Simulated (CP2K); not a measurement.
# PM6 run of C3H6BF (SMILES CC1BC1F)

What is the vertical electron affinity of C3H6BF at PM6? 

The results are computed with CP2K 2026.2.

4 further runs of the same task are left out: 4 set aside as unsound or not needed.

### Step 1. The molecule

C3H6BF: 11 atoms, total charge 0, spin state singlet. As SMILES, `CC1BC1F`. The shape is that of a GFN2-xTB optimisation.

Bond lengths: C1–C2 1.517 Å, C2–B3 1.541 Å, C2–C4 1.517 Å, B3–C4 1.548 Å, C4–F5 1.383 Å, C1–H6 1.088 Å, C1–H7 1.088 Å, C1–H8 1.089 Å, C2–H9 1.089 Å, B3–H10 1.152 Å, C4–H11 1.087 Å. Some angles: C1–C2–B3 128.7°, C1–C2–C4 118.8°, B3–C2–C4 60.8°, C2–B3–C4 58.8°, C2–C4–B3 60.3°, C2–C4–F5 118.1°, B3–C4–F5 122.2°, C1–C2–H9 111.3°, B3–C2–H9 113.9°, C4–C2–H9 113.9°.

### Step 2. Energy and gradient at PM6

molecule.inp reads:

```
&GLOBAL
  PROJECT_NAME molecule
  RUN_TYPE ENERGY_FORCE
  PRINT_LEVEL MEDIUM
&END GLOBAL

&FORCE_EVAL
  METHOD Quickstep
  &DFT
    CHARGE 0
    MULTIPLICITY 1
    &QS
      METHOD PM6
      EPS_DEFAULT 1.0E-10
      &SE
        &COULOMB
          CUTOFF [angstrom] 50
          RC_RANGE [angstrom] 0
        &END COULOMB
        &EXCHANGE
          CUTOFF [angstrom] 50
          RC_RANGE [angstrom] 0
        &END EXCHANGE
      &END SE
    &END QS
    &POISSON
      PERIODIC NONE
      POISSON_SOLVER ANALYTIC
    &END POISSON
    &SCF
      SCF_GUESS ATOMIC
      EPS_SCF 1.0E-07
      MAX_SCF 80
      ADDED_MOS 4
      &DIAGONALIZATION
        ALGORITHM STANDARD
      &END DIAGONALIZATION
      &MIXING
        METHOD DIRECT_P_MIXING
        ALPHA 0.4
      &END MIXING
    &END SCF
    &PRINT
      &MOMENTS
        PERIODIC F
        REFERENCE COM
        MAX_MOMENT 1
      &END MOMENTS
      &MO ON
        ENERGIES T
        OCCUPATION_NUMBERS T
        NDIGITS 6
        &EACH
          QS_SCF 0
        &END EACH
        ADD_LAST NUMERIC
      &END MO
      &HIRSHFELD OFF
      &END HIRSHFELD
    &END PRINT
  &END DFT
  &SUBSYS
    &CELL
      ABC [angstrom] 12.5 11 11.5
      PERIODIC NONE
    &END CELL
    &COORD
      C     -1.242060     0.130430     0.699760
      C     -0.015900     0.463080    -0.128710
      B      1.470530     0.269490     0.228120
      C      0.759130    -0.669680    -0.775600
      F      0.992410    -0.605440    -2.137750
      H     -1.513050     0.975880     1.329520
      H     -1.046610    -0.726130     1.341190
      H     -2.089060    -0.105120     0.057360
      H     -0.203790     1.305040    -0.794100
      H      2.445950     0.643510     0.713830
      H      0.442460    -1.681060    -0.533610
    &END COORD
    &TOPOLOGY
      &CENTER_COORDINATES
      &END CENTER_COORDINATES
    &END TOPOLOGY
  &END SUBSYS
  &PRINT
    &FORCES ON
    &END FORCES
  &END PRINT
&END FORCE_EVAL
```

On the command line:

```console
$ OMP_NUM_THREADS=1 cp2k.psmp -i molecule.inp > molecule.out 2>&1
```

The log of the run:

```text
CP2K| version string:                                       CP2K version 2026.2
[...]
 GLOBAL| Method name                                                        CP2K
[...]
 GLOBAL| Run type                                                   ENERGY_FORCE
[...]
                             - Atoms:                                         11
[...]
                             - Spherical basis functions:                     26
[...]
 Number of electrons:                                                         28
[...]
     1 P_Mix/Diag. 0.40E+00    0.0     0.73149779       -28.7893922751 -2.88E+01
[...]
    22 DIIS/Diag.  0.11E-06    0.0     0.00000008       -35.7862213290 -2.20E-13
  *** SCF run converged in    22 steps ***
  Core-core repulsion energy [eV]:                           1992.93507985663655
  Core Hamiltonian energy [eV]:                             -1580.48725002126434
  Two-electron integral energy [eV]:                        -2772.48087038751055
  Electronic energy [eV]:                                   -2966.72768521501939
  Total energy [eV]:                                         -973.79260535838307
  Atomic reference energy [eV]:                               973.27202418268780
  Heat of formation [kcal/mol]:                               -12.00488805365192
[...]
 SE_DIPOLE| Moment [Debye]          0.12452115      -0.39495935      -2.04842580
 SE_DIPOLE| Derivative [a.u.]       0.00000000       0.00000000       0.00000000
 ENERGY| Total FORCE_EVAL ( QS ) energy [hartree]            -35.786221328973745
 FORCES| Atomic forces [hartree/bohr]
 FORCES|   Atom     x               y               z               |f|
 FORCES|      1  1.61786601E-02  2.42449543E-03 -5.38147212E-03   1.72217148E-02
 FORCES|      2 -2.37989284E-02  8.27912504E-03  4.41431593E-03   2.55816163E-02
 FORCES|      3  8.28491531E-03  5.71205452E-03  3.20837844E-03   1.05622479E-02
 FORCES|      4  5.02860707E-03 -2.27490224E-02 -3.09434557E-02   3.87337367E-02
 FORCES|      5 -3.13612629E-03  1.69231451E-03  2.30332819E-02   2.33073227E-02
 FORCES|      6 -1.78018195E-03  3.06540070E-03  2.87536972E-03   4.56437074E-03
 FORCES|      7 -2.09261195E-03 -3.64642262E-03  3.79569984E-03   5.66416454E-03
 FORCES|      8 -3.77659206E-03 -1.31333915E-03 -2.13483012E-03   4.53266003E-03
 FORCES|      9 -2.36286608E-03  9.99860467E-03 -2.81840388E-03   1.06535737E-02
 FORCES|     10  6.33387333E-03  1.55787038E-03  5.15515973E-03   8.31387896E-03
 FORCES|     11  1.12125101E-03 -5.02108114E-03 -1.20404367E-03   5.28376578E-03
 FORCES| Sum     1.75554016E-15  1.11022302E-16 -1.34614542E-15
 FORCES| Total atomic force                                       2.21502927E-15
[...]
```

It took 0.45 s on 1 thread of Arm Neoverse N1, shared host; peak memory 0.14 GiB.

### Step 3. The doublet anion, same level

job.inp reads:

```
&FORCE_EVAL
    METHOD QS
    &DFT
        CHARGE -1
        MULTIPLICITY 2
        UNRESTRICTED_KOHN_SHAM T
        &QS
            METHOD PM6
            EPS_DEFAULT 1.0E-10
            &SE
                &COULOMB
                    CUTOFF [angstrom] 50
                    RC_RANGE [angstrom] 0
                &END
                &EXCHANGE
                    CUTOFF [angstrom] 50
                    RC_RANGE [angstrom] 0
                &END
            &END
        &END
        # cluster boundary conditions
        &POISSON
            PERIODIC NONE
            POISSON_SOLVER ANALYTIC
        &END
        &SCF
            SCF_GUESS ATOMIC
            EPS_SCF 1.0E-07
            MAX_SCF 150
            ADDED_MOS 2
            &DIAGONALIZATION
                ALGORITHM STANDARD
            &END
            &MIXING
                METHOD DIRECT_P_MIXING
                ALPHA 0.4
            &END
        &END
        # extra output
        &PRINT
            &MOMENTS
                PERIODIC F
                REFERENCE COM
                MAX_MOMENT 1
            &END
            &MO ON
                ENERGIES T
                OCCUPATION_NUMBERS T
                NDIGITS 6
                &EACH
                    QS_SCF 0
                &END
                ADD_LAST NUMERIC
            &END
            &HIRSHFELD OFF
            &END
        &END
    &END
    # atoms, cell and kinds
    &SUBSYS
        # vacuum box
        &CELL
            ABC 12.5 11 11.5
            PERIODIC NONE
        &END
        &COORD
            C     -1.242060     0.130430     0.699760
            C     -0.015900     0.463080    -0.128710
            B      1.470530     0.269490     0.228120
            C      0.759130    -0.669680    -0.775600
            F      0.992410    -0.605440    -2.137750
            H     -1.513050     0.975880     1.329520
            H     -1.046610    -0.726130     1.341190
            H     -2.089060    -0.105120     0.057360
            H     -0.203790     1.305040    -0.794100
            H      2.445950     0.643510     0.713830
            H      0.442460    -1.681060    -0.533610
        &END
        &TOPOLOGY
            &CENTER_COORDINATES
            &END
        &END
    &END
    # extra output
    &PRINT
        &FORCES ON
        &END
    &END
&END

&GLOBAL
    PROJECT_NAME job
    RUN_TYPE ENERGY_FORCE
    PRINT_LEVEL MEDIUM
&END
```

On the command line:

```console
$ OMP_NUM_THREADS=1 cp2k.psmp -i job.inp -o job.out
```

The log of the run:

```text
CP2K| version string:                                       CP2K version 2026.2
[...]
 GLOBAL| Method name                                                        CP2K
[...]
 GLOBAL| Run type                                                   ENERGY_FORCE
[...]
                             - Atoms:                                         11
[...]
                             - Spherical basis functions:                     26
[...]
 Number of electrons:                                                         15
[...]
     1 P_Mix/Diag. 0.40E+00    0.0     0.36836978       -28.9898438159 -2.90E+01
[...]
    24 DIIS/Diag.  0.50E-07    0.0     0.00000009       -35.8182874748 -4.26E-14
  *** SCF run converged in    24 steps ***
  Core-core repulsion energy [eV]:                           1992.93507985663655
  Core Hamiltonian energy [eV]:                             -1599.08523105693803
  Two-electron integral energy [eV]:                        -2737.03003672029126
  Electronic energy [eV]:                                   -2967.60024941708343
  Total energy [eV]:                                         -974.66516956044711
  Atomic reference energy [eV]:                               973.27202418268780
  Heat of formation [kcal/mol]:                               -32.12669816599872
[...]
 SE_DIPOLE| Moment [Debye]          4.47722437       1.23370564       1.12588166
 SE_DIPOLE| Derivative [a.u.]       0.00000000       0.00000000       0.00000000
 ENERGY| Total FORCE_EVAL ( QS ) energy [hartree]            -35.818287474770059
 FORCES| Atomic forces [hartree/bohr]
 FORCES|   Atom     x               y               z               |f|
 FORCES|      1  6.53081493E-03  1.21662364E-03 -2.10437808E-03   6.96850944E-03
 FORCES|      2 -2.31100776E-02  1.50811159E-02 -8.01652230E-03   2.87363946E-02
 FORCES|      3  1.01233703E-02 -8.02677815E-03  1.09904312E-02   1.69617620E-02
 FORCES|      4  5.50348152E-03 -1.48506864E-02 -8.48117537E-03   1.79655651E-02
 FORCES|      5 -3.45479012E-03  3.45135907E-04  7.94985707E-03   8.67495942E-03
 FORCES|      6  1.55359563E-04  1.60406889E-03  2.19613294E-03   2.72399954E-03
 FORCES|      7  2.75226926E-04 -2.27133783E-03  3.03711338E-03   3.80247065E-03
 FORCES|      8 -1.99601078E-03 -1.05167186E-03 -1.23163554E-03   2.57040830E-03
 FORCES|      9 -2.65500947E-03  7.40372334E-03 -1.11562138E-03   7.94410509E-03
 FORCES|     10  4.38413763E-03  3.62995723E-03  5.88538058E-04   5.72220493E-03
 FORCES|     11  4.24349713E-03 -3.08015074E-03 -3.81273998E-03   6.48317689E-03
 FORCES| Sum     8.60422844E-16  5.82867088E-16  1.38777878E-17
 FORCES| Total atomic force                                       1.03935273E-15
[...]
```

Run time: 0.49 s. Hardware: 1 thread of Arm Neoverse N1, shared host; peak memory 0.14 GiB.

### Step 4. What came out

Level: PM6.

| quantity | value |
| --- | --- |
| singlet C3H6BF: total energy | -35.78622 Eh |
| singlet C3H6BF: dipole moment | 2.09 D |
| singlet C3H6BF: HOMO energy | -9.93 eV |
| singlet C3H6BF: LUMO energy | -0.47 eV |
| singlet C3H6BF: HOMO–LUMO gap | 9.46 eV |
| singlet C3H6BF: heat of formation at this unrelaxed shape | -12.0 kcal/mol |
| singlet C3H6BF: largest force on an atom | 1.992 eV/Å |
| doublet anion: total energy | -35.81829 Eh |
| doublet anion: HOMO energy (highest over α and β) | -1.27 eV |
| doublet anion: LUMO energy (lowest over α and β) | 6.31 eV |
| doublet anion: heat of formation at this unrelaxed shape | -32.1 kcal/mol |
| doublet anion: largest force on an atom | 1.478 eV/Å |
| vertical electron affinity (to the doublet anion) | 0.873 eV |

**Reading.** At fixed nuclei the extra electron is bound by 0.87 eV (84.2 kJ/mol). The largest force (singlet C3H6BF) is 1.99 eV/Å: the shape isn't a stationary point for this species at this level. A minimal valence basis can't be trusted even for the sign of an electron affinity.
